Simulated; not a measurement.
This was printed by a script on the program through its Python package, for a ladder of methods at one geometry of BrH3O2Si, SMILES O[SiH](O)Br. What did the script look like? Level of theory (for the species named): MP2, def2-SVP basis, multiplicity 1. The script varies method: mp2, ccsd, ccsd_t.

```yaml
atoms:
  - { symbol: O, position_ang: [0.0440, 1.5637, -0.2071] }
  - { symbol: Si, position_ang: [0.0569, 0.0687, 0.3736] }
  - { symbol: O, position_ang: [0.6168, -0.9179, -0.8218] }
  - { symbol: Br, position_ang: [-1.9102, -0.5867, 0.8300] }
  - { symbol: H, position_ang: [-0.2631, 1.6589, -1.1679] }
  - { symbol: H, position_ang: [0.9229, 0.0111, 1.5686] }
  - { symbol: H, position_ang: [0.5939, -1.8658, -0.6212] }
```

Running `python brh3o2si.py` prints:
```text
Hartree-Fock reference -3012.430810 Ha
mp2      total -3013.129530 Ha  correlation  -19.0132 eV  (95.4 % of the last)
ccsd     total -3013.148616 Ha  correlation  -19.5325 eV  (98.0 % of the last)
ccsd_t   total -3013.163544 Ha  correlation  -19.9387 eV  (100.0 % of the last)
```

The script that was run (others could print the same):

`brh3o2si.py`:
```python
# -*- coding: utf-8 -*-
import dft as az

mol = (
    az.Crystal.molecule()
    .atom("O", (0.044, 1.5637, -0.2071))
    .atom("Si", (0.0569, 0.0687, 0.3736))
    .atom("O", (0.6168, -0.9179, -0.8218))
    .atom("Br", (-1.9102, -0.5867, 0.83))
    .atom("H", (-0.2631, 1.6589, -1.1679))
    .atom("H", (0.9229, 0.0111, 1.5686))
    .atom("H", (0.5939, -1.8658, -0.6212))
)

model = mol.calculation().basis(gaussian="def2-SVP")

methods = ["mp2", "ccsd", "ccsd_t"]
reports = [model.correlation(m).run().report for m in methods]
print(f"Hartree-Fock reference {reports[0]['reference_energy_ev'] / 27.211386246:.6f} Ha")
best = reports[-1]["free_energy_ev"] - reports[-1]["reference_energy_ev"]
for method, each in zip(methods, reports):
    gained = each["free_energy_ev"] - each["reference_energy_ev"]
    print(f"{method:8s} total {each['free_energy_ev'] / 27.211386246:.6f} Ha  correlation {gained:9.4f} eV  ({100 * gained / best:.1f} % of the last)")
```

Total energies depend on the basis set; only differences at equal settings carry meaning. The geometry is a force-field or estimated start, not a minimum of this method, and the basis set is short of its limit. A lower total doesn't mark the better method: functionals have no common bound, and MP2 and coupled cluster aren't variational. Inner cores stay frozen; a filled d shell under the valence of the heavier atoms is correlated with it. Hardware and time: 16 s on 1 thread of Intel(R) Xeon(R) Platinum 8375C CPU @ 2.90GHz (Ice Lake) (shared host), peak memory 0.39 GiB.

(A comment or docstring line of the script was reworded after the run, the code is as it ran; lines on the test bed's own set-up are left out of the output.)
